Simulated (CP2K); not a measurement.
# One shape, several levels: CH5GaNO (SMILES C[O][Ga][NH2])

We compute a comparison of 3 runs (PM3, GFN2-xTB, GFN1-xTB) of CH5GaNO. 

Program for the calculation: CP2K 2026.2.

2 further runs of the same task are left out: 2 set aside as unsound or not needed.

## (1) The molecule

CH5GaNO has 9 atoms, charge 0, and is taken as a doublet. As SMILES, `C[O][Ga][NH2]`. The shape comes from GFN2-xTB, which is rough for such elements, and wasn't checked as a minimum. This is one conformer, not always the lowest.

Bond lengths: C1–O2 1.402 Å, O2–Ga3 1.773 Å, Ga3–N4 1.979 Å, C1–H5 1.094 Å, C1–H6 1.094 Å, C1–H7 1.094 Å, N4–H8 1.019 Å, N4–H9 1.018 Å. Some angles: C1–O2–Ga3 161.2°, O2–Ga3–N4 110.1°, O2–C1–H5 109.5°, O2–C1–H6 109.6°, O2–C1–H7 111.4°, Ga3–N4–H8 108.8°, Ga3–N4–H9 111.7°, H5–C1–H6 109.2°, H5–C1–H7 108.5°, H6–C1–H7 108.6°.

## (2) Energy and gradient at PM3 (run 1)

Input file calc.inp:

```
&GLOBAL
    PROJECT calc
    RUN_TYPE ENERGY_FORCE
    PRINT_LEVEL MEDIUM
&END GLOBAL
&FORCE_EVAL
    METHOD QS
    &DFT
        CHARGE 0
        MULTIPLICITY 2
        UKS T
        &QS
            METHOD PM3
            EPS_DEFAULT 1.0E-10
            &SE
                &COULOMB
                    CUTOFF [angstrom] 50
                    RC_RANGE [angstrom] 0
                &END COULOMB
                &EXCHANGE
                    CUTOFF [angstrom] 50
                    RC_RANGE [angstrom] 0
                &END EXCHANGE
            &END SE
        &END QS
        # cluster boundary conditions
        &POISSON
            PERIODIC NONE
            POISSON_SOLVER ANALYTIC
        &END POISSON
        # SCF settings
        &SCF
            SCF_GUESS ATOMIC
            EPS_SCF 1.0E-06
            MAX_SCF 80
            LEVEL_SHIFT 1
            &DIAGONALIZATION
                ALGORITHM STANDARD
            &END DIAGONALIZATION
            &MIXING
                METHOD DIRECT_P_MIXING
                ALPHA 0.4
            &END MIXING
        &END SCF
        &PRINT
            &MOMENTS
                PERIODIC F
                REFERENCE COM
                MAX_MOMENT 1
            &END MOMENTS
            &MO ON
                ENERGIES T
                OCCUPATION_NUMBERS T
                NDIGITS 6
                &EACH
                    QS_SCF 0
                &END EACH
                ADD_LAST NUMERIC
            &END MO
            &HIRSHFELD OFF
            &END HIRSHFELD
        &END PRINT
    &END DFT
    # structure
    &SUBSYS
        &CELL
            ABC [angstrom] 15.4 16.9 16
            PERIODIC NONE
        &END CELL
        &COORD
            UNIT bohr
            C      1.1245949     2.6031166    -2.1468990
            O      0.7552101     0.6229482    -0.4263411
            Ga     1.3463732    -1.6804768     1.9335111
            N     -1.8805421    -3.1035917     3.1776123
            H      0.5557685     1.9887856    -4.0373432
            H     -0.0189540     4.2307000    -1.5866141
            H      3.1071822     3.1836594    -2.2135307
            H     -3.2327167    -2.8434142     1.8327320
            H     -1.7568973    -5.0017082     3.4668915
        &END COORD
        &TOPOLOGY
            &CENTER_COORDINATES
            &END CENTER_COORDINATES
        &END TOPOLOGY
    &END SUBSYS
    # extra output
    &PRINT
        &FORCES ON
        &END FORCES
    &END PRINT
&END FORCE_EVAL
```

On the command line:

```bash
$ OMP_NUM_THREADS=1 cp2k.psmp -i calc.inp > calc.out 2>&1
```

Log:

```text
CP2K| version string:                                       CP2K version 2026.2
[...]
 GLOBAL| Method name                                                        CP2K
[...]
 GLOBAL| Run type                                                   ENERGY_FORCE
[...]
                             - Atoms:                                          9
[...]
                             - Spherical basis functions:                     21
[...]
 Number of electrons:                                                         12
[...]
     1 P_Mix/Diag. 0.40E+00    0.0     0.44198852       -20.7892555530 -2.08E+01
[...]
    65 DIIS/Diag.  0.59E-06    0.0     0.00000098       -26.1333318301 -1.95E-11
  *** SCF run converged in    65 steps ***
  Core-core repulsion energy [eV]:                           1221.59908714034668
  Core Hamiltonian energy [eV]:                             -1121.78189479381581
  Two-electron integral energy [eV]:                        -1621.88263245269400
  Electronic energy [eV]:                                   -1932.72321102016281
  Total energy [eV]:                                         -711.12412387981601
  Atomic reference energy [eV]:                               709.90668014983976
  Heat of formation [kcal/mol]:                               -28.07492159213374
[...]
 SE_DIPOLE| Moment [Debye]          0.43691527       3.48547741      -1.88719056
 SE_DIPOLE| Derivative [a.u.]       0.00000000       0.00000000       0.00000000
 ENERGY| Total FORCE_EVAL ( QS ) energy [hartree]            -26.133331830121779
 FORCES| Atomic forces [hartree/bohr]
 FORCES|   Atom     x               y               z               |f|
 FORCES|      1 -9.76992218E-03 -2.72748961E-02  2.36744337E-02   3.74145713E-02
 FORCES|      2  5.52131862E-03  3.71190201E-02 -3.44371459E-02   5.09335216E-02
 FORCES|      3 -7.46713608E-03 -1.84612273E-02  1.49692602E-02   2.49129240E-02
 FORCES|      4 -8.11001279E-03 -1.21157549E-02 -1.06903548E-02   1.80789245E-02
 FORCES|      5 -1.13593835E-03 -4.81108136E-04 -2.65271004E-03   2.92552414E-03
 FORCES|      6 -1.95012651E-03  2.67757899E-03  2.10590081E-04   3.31915213E-03
 FORCES|      7  4.19094458E-03 -6.77203057E-04  1.54588874E-03   4.51800757E-03
 FORCES|      8  1.48709132E-02  1.41676886E-03  9.36137959E-03   1.76291441E-02
 FORCES|      9  3.84995951E-03  1.77968215E-02 -1.98134158E-03   1.83159701E-02
 FORCES| Sum    -2.77555756E-17 -1.80411242E-16 -2.63677968E-16
 FORCES| Total atomic force                                       3.20694027E-16
[...]
```

It took 1.1 s on 1 thread of Intel Xeon Platinum 8488C (Sapphire Rapids), shared host; peak memory 0.19 GiB.

## (3) Energy and forces at GFN2-xTB (run 2)

Input file molecule.xyz:

```xyz
9

C      0.595110     1.377510    -1.136090
O      0.399640     0.329650    -0.225610
Ga     0.712470    -0.889270     1.023170
N     -0.995140    -1.642350     1.681520
H      0.294100     1.052420    -2.136470
H     -0.010030     2.238790    -0.839600
H      1.644250     1.684720    -1.171350
H     -1.710680    -1.504670     0.969840
H     -0.929710    -2.646790     1.834600
```

Input file mol.inp:

```
&GLOBAL
   PROJECT_NAME mol
   RUN_TYPE ENERGY_FORCE
   PRINT_LEVEL MEDIUM
&END GLOBAL

&FORCE_EVAL
   METHOD Quickstep
   &DFT
      MULTIPLICITY 2
      UNRESTRICTED_KOHN_SHAM T
      &QS
         METHOD XTB
         EPS_DEFAULT 1.0E-10
         &XTB
            GFN_TYPE TBLITE
            &TBLITE
               METHOD GFN2
            &END TBLITE
            CHECK_ATOMIC_CHARGES F
         &END XTB
      &END QS
      &POISSON
         PERIODIC NONE
         POISSON_SOLVER ANALYTIC
      &END POISSON
      &SCF
         SCF_GUESS ATOMIC
         EPS_SCF 1.0E-07
         MAX_SCF 150
         ADDED_MOS 2
         &DIAGONALIZATION
            ALGORITHM STANDARD
         &END DIAGONALIZATION
         &MIXING
            METHOD DIRECT_P_MIXING
            ALPHA 0.4
         &END MIXING
         &SMEAR ON
            METHOD FERMI_DIRAC
            ELECTRONIC_TEMPERATURE [K] 300
         &END SMEAR
      &END SCF
      # extra output
      &PRINT
         &MOMENTS
            PERIODIC F
            REFERENCE COM
            MAX_MOMENT 1
         &END MOMENTS
         &MO ON
            ENERGIES T
            OCCUPATION_NUMBERS T
            NDIGITS 6
            &EACH
               QS_SCF 0
            &END EACH
            ADD_LAST NUMERIC
         &END MO
         &HIRSHFELD OFF
         &END HIRSHFELD
      &END PRINT
   &END DFT
   &SUBSYS
      &CELL
         ABC 19.4 20.9 20
         PERIODIC NONE
      &END CELL
      &TOPOLOGY
         COORD_FILE_NAME molecule.xyz
         COORD_FILE_FORMAT XYZ
         &CENTER_COORDINATES
         &END CENTER_COORDINATES
      &END TOPOLOGY
   &END SUBSYS
   &PRINT
      &FORCES ON
      &END FORCES
   &END PRINT
&END FORCE_EVAL
```

On the command line:

```bash
$ OMP_NUM_THREADS=1 cp2k.psmp mol.inp > mol.out
```

Log:

```text
CP2K| version string:                                       CP2K version 2026.2
[...]
 GLOBAL| Method name                                                        CP2K
[...]
 GLOBAL| Run type                                                   ENERGY_FORCE
[...]
                             - Atoms:                                          9
[...]
                             - Spherical basis functions:                     26
[...]
 Number of electrons:                                                         12
[...]
  *** SCF run converged in    17 steps ***
[...]
  Fermi energy:                                                -0.35166377253633
[...]
 TB_DIPOLE| Moment [Debye]          0.02980346      -0.91636742      -0.13341547
 TB_DIPOLE| Derivative [a.u.]       0.00000000       0.00000000       0.00000000
[...]
 ENERGY| Total FORCE_EVAL ( QS ) energy [hartree]            -12.876742966001631
 FORCES| Atomic forces [hartree/bohr]
 FORCES|   Atom     x               y               z               |f|
 FORCES|      1 -1.82339692E-04  3.20571497E-04 -3.33178054E-04   4.97012538E-04
 FORCES|      2  6.98728035E-04 -6.14088176E-04  7.00663268E-04   1.16458326E-03
 FORCES|      3  7.85016858E-04  6.29480439E-04 -8.46232069E-04   1.31476454E-03
 FORCES|      4 -1.42842136E-03 -2.84381464E-04  1.06952667E-03   1.80697197E-03
 FORCES|      5 -5.05056782E-05  1.21550094E-04 -3.09140374E-05   1.35206977E-04
 FORCES|      6 -8.46535260E-05  3.03231395E-05 -1.60155455E-04   1.83672214E-04
 FORCES|      7 -1.29981670E-05 -5.02446039E-05  4.79351672E-05   7.06487991E-05
 FORCES|      8  9.10881770E-06  1.63357855E-04 -3.07255208E-04   3.48101310E-04
 FORCES|      9  2.66064713E-04 -3.16568780E-04 -1.40390281E-04   4.36710035E-04
 FORCES| Sum    -4.71627945E-18  4.68917440E-17 -2.10877323E-17
 FORCES| Total atomic force                                       5.16311088E-17
[...]
```

Wall time 1 s (1 thread of Intel Xeon Platinum 8488C (Sapphire Rapids), shared host); peak memory 0.19 GiB.

## (4) Energy and gradient at GFN1-xTB (run 3)

Input file run.inp:

```
&FORCE_EVAL
 METHOD QS
 &DFT
  MULTIPLICITY 2
  SPIN_POLARIZED T
  &QS
   METHOD XTB
   EPS_DEFAULT 1.0E-10
   &XTB
    GFN_TYPE 1
    CHECK_ATOMIC_CHARGES F
   &END XTB
  &END QS
  &POISSON
   PERIODIC NONE
   POISSON_SOLVER ANALYTIC
  &END POISSON
  &SCF
   SCF_GUESS ATOMIC
   EPS_SCF 1.0E-07
   MAX_SCF 40
   &OT
    MINIMIZER DIIS
    PRECONDITIONER FULL_ALL
   &END OT
   &OUTER_SCF
    EPS_SCF 1.0E-07
    MAX_SCF 10
   &END OUTER_SCF
  &END SCF
  &PRINT
   &MOMENTS
    PERIODIC F
    REFERENCE COM
    MAX_MOMENT 1
   &END MOMENTS
   &MO_CUBES
    NLUMO 3
    NHOMO -1
    WRITE_CUBE F
   &END MO_CUBES
   &HIRSHFELD OFF
   &END HIRSHFELD
  &END PRINT
 &END DFT
 &SUBSYS
  &CELL
   ABC 15.4 16.9 16
   PERIODIC NONE
  &END CELL
  &COORD
   C      0.595110     1.377510    -1.136090
   O      0.399640     0.329650    -0.225610
   Ga     0.712470    -0.889270     1.023170
   N     -0.995140    -1.642350     1.681520
   H      0.294100     1.052420    -2.136470
   H     -0.010030     2.238790    -0.839600
   H      1.644250     1.684720    -1.171350
   H     -1.710680    -1.504670     0.969840
   H     -0.929710    -2.646790     1.834600
  &END COORD
  &TOPOLOGY
   &CENTER_COORDINATES
   &END CENTER_COORDINATES
  &END TOPOLOGY
 &END SUBSYS
 &PRINT
  &FORCES ON
  &END FORCES
 &END PRINT
&END FORCE_EVAL
&GLOBAL
 PROJECT run
 RUN_TYPE ENERGY_FORCE
 PRINT_LEVEL MEDIUM
&END GLOBAL
```

On the command line:

```bash
$ OMP_NUM_THREADS=1 cp2k.psmp -i run.inp > run.out 2>&1
```

Log:

```text
CP2K| version string:                                       CP2K version 2026.2
[...]
 GLOBAL| Method name                                                        CP2K
[...]
 GLOBAL| Run type                                                   ENERGY_FORCE
[...]
                             - Atoms:                                          9
[...]
                             - Spherical basis functions:                     31
[...]
 Number of electrons:                                                         12
[...]
     1 OT DIIS     0.15E+00    0.0     0.08514510       -13.7790291001 -1.38E+01
[...]
    20 OT DIIS     0.15E+00    0.0     0.00000010       -14.0087349940 -3.32E-12
  *** SCF run converged in    20 steps ***
[...]
 TB_DIPOLE| Moment [Debye]          0.91816240      -1.03194473      -0.04324984
 TB_DIPOLE| Derivative [a.u.]       0.00000000       0.00000000       0.00000000
[...]
 ENERGY| Total FORCE_EVAL ( QS ) energy [hartree]            -14.008734994015821
 FORCES| Atomic forces [hartree/bohr]
 FORCES|   Atom     x               y               z               |f|
 FORCES|      1 -2.12934105E-03  7.98419566E-04 -1.14274835E-03   2.54508171E-03
 FORCES|      2 -7.37530763E-03  8.85725177E-03 -8.68866499E-03   1.44339520E-02
 FORCES|      3  1.84703585E-02 -1.78598265E-02  1.49313724E-02   2.97165513E-02
 FORCES|      4 -1.46705482E-02 -2.56360283E-03  5.02926394E-03   1.57191138E-02
 FORCES|      5 -5.02409496E-04  1.77991361E-03 -4.37564395E-03   4.75044922E-03
 FORCES|      6 -1.29144637E-03  4.57825931E-03 -1.69963362E-03   5.05144004E-03
 FORCES|      7  3.20251085E-03  2.34799158E-03 -1.39017655E-03   4.20734252E-03
 FORCES|      8  3.54607413E-03 -8.91029129E-04 -1.44998377E-03   3.93332272E-03
 FORCES|      9  7.50109276E-04  2.95262257E-03 -1.21378507E-03   3.27931672E-03
 FORCES| Sum     1.36609474E-16  1.93421668E-16 -1.01481323E-16
 FORCES| Total atomic force                                       2.57628703E-16
[...]
```

Wall time 1.3 s (1 thread of Intel Xeon Platinum 8488C (Sapphire Rapids), shared host); peak memory 0.19 GiB.

## (5) Overview of the runs

```csv
run,level,SCF convergence threshold,iteration cap,energy (Eh),dipole moment (D),HOMO energy (eV),LUMO energy (eV),wall time
1,PM3,1e-06,80,-26.133332,3.99,-8.90,-0.86,1.1 s
2,GFN2-xTB,1e-07,150,-12.876743,0.93,-9.79,-9.35,1 s
3,GFN1-xTB,1e-07,40,-14.008735,1.38,-9.13,–,1.3 s
```

## (6) What came out

```
                                        quantity         value
                             run 3: total energy  -14.00873 Eh
run 3: dipole moment (from atomic charges alone)        1.38 D
       run 3: HOMO energy (highest over α and β)      -9.13 eV
                        run 3: dispersion energy  -5.46 kJ/mol
                 run 3: largest force on an atom    1.528 eV/Å
```

The dipole moment (its size) runs from 0.93 D (GFN2-xTB) to 3.99 D (PM3). Some of these are taken from atomic charges alone. Force-field and semi-empirical energies have zeros of their own, so their totals don't compare. All runs together took 3.4 s, the longest 1.3 s.
